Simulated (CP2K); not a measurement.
# GFN1-xTB run of F3In (SMILES [F][In]([F])[F])

Aim: the energy of F3In. 

The calculation is run with CP2K 2026.2.

## 1. The structure to begin with

F3In has 4 atoms, charge 0, and is taken as a singlet. As SMILES, `[F][In]([F])[F]`. Geometry: relaxed at PBE0-D4/def2-TZVP.

Bond lengths: F1–In2 1.918 Å, In2–F3 1.918 Å, In2–F4 1.918 Å. Angles: F1–In2–F3 120.0°, F1–In2–F4 120.0°, F3–In2–F4 120.0°.

## 2. The energy at GFN1-xTB

The input, mol.inp:

```
&GLOBAL
  PROJECT mol
  RUN_TYPE ENERGY
  PRINT_LEVEL MEDIUM
&END
&FORCE_EVAL
  METHOD Quickstep
  &DFT
    &QS
      METHOD XTB
      EPS_DEFAULT 1.0E-10
      &XTB
        GFN_TYPE 1
        CHECK_ATOMIC_CHARGES F
      &END
    &END
    &POISSON
      PERIODIC NONE
      POISSON_SOLVER ANALYTIC
    &END
    # self-consistent field
    &SCF
      SCF_GUESS ATOMIC
      EPS_SCF 1.0E-07
      MAX_SCF 100
      ADDED_MOS 2
      &DIAGONALIZATION
        ALGORITHM STANDARD
      &END
      &MIXING
        METHOD BROYDEN_MIXING
        ALPHA 0.4
        NBUFFER 8
      &END
      &SMEAR ON
        METHOD FERMI_DIRAC
        ELECTRONIC_TEMPERATURE [K] 300
      &END
    &END
    # extra output
    &PRINT
      &MOMENTS
        PERIODIC F
        REFERENCE COM
        MAX_MOMENT 1
      &END
      &MO ON
        ENERGIES T
        OCCUPATION_NUMBERS T
        NDIGITS 6
        &EACH
          QS_SCF 0
        &END
        ADD_LAST NUMERIC
      &END
      &HIRSHFELD OFF
      &END
    &END
  &END
  # atoms, cell and kinds
  &SUBSYS
    &CELL
      ABC 11.1 9.9 10.8
      PERIODIC NONE
    &END
    &COORD
      UNIT bohr
      F     -2.4674154    -0.7095922     2.5318551
      In     0.0262672    -0.0285349    -0.0096376
      F      3.3412248    -1.4685062     0.2715536
      F     -0.7955747     2.0926827    -2.8321325
    &END
    &TOPOLOGY
      &CENTER_COORDINATES
      &END
    &END
  &END
&END
```

Launch:

```console
$ OMP_NUM_THREADS=1 cp2k.psmp -i mol.inp -o mol.out
```

Log:

```text
CP2K| version string:                                       CP2K version 2026.2
 CP2K| Input file name                                                   mol.inp

 GLOBAL| Basis set file name                                           BASIS_SET
 GLOBAL| Potential file name                                           POTENTIAL
 GLOBAL| Coordinate file name                                      __STD_INPUT__
 GLOBAL| Method name                                                        CP2K
 GLOBAL| Project name                                                        mol
 GLOBAL| Run type                                                         ENERGY
 GLOBAL| FFT library                                                       FFTW3
 GLOBAL| Diagonalization library                                       ScaLAPACK
 GLOBAL| Global print level                                               MEDIUM
 GLOBAL| Total number of message passing processes                             1
 GLOBAL| Number of threads for this process                                    1
 GLOBAL| CPU model name                                                  UNKNOWN

[... 37 lines left out ...]
 xTB| tblite SCC mixer min weight:                                     1.000E+00
[... 1 line left out ...]
 xTB| tblite SCC mixer weight factor:                                  1.000E-02
[... 168 lines left out ...]
  *** SCF run converged in    50 steps ***
[... 2 lines left out ...]
  Repulsive potential energy:                                   0.00942371465659
[... 1 line left out ...]
  DFTB3 3rd order energy:                                       0.01704363476116
[... 2 lines left out ...]
  Electronic entropic energy:                                  -0.00000000000000
[... 2 lines left out ...]
  Total energy:                                               -16.97283959463820
[... 11 lines left out ...]
 TB_DIPOLE| Dipole type                                             non-periodic
[... 1 line left out ...]
 TB_DIPOLE| Moment [a.u.]           0.00016505      -0.00005971      -0.00004574
[... 1 line left out ...]
 TB_DIPOLE| Derivative [a.u.]       0.00000000       0.00000000       0.00000000
[... 46 lines left out ...]
 -------------------------------------------------------------------------------
```

Wall time 0.32 s (1 thread of Arm Neoverse V2, shared host).

## 3. What came out

At GFN1-xTB:

```
                                 quantity         value
                             total energy  -16.97284 Eh
dipole moment (from atomic charges alone)        0.00 D
                              HOMO energy     -13.87 eV
                              LUMO energy      -9.83 eV
                            HOMO–LUMO gap       4.04 eV
                        dispersion energy  -1.46 kJ/mol
```
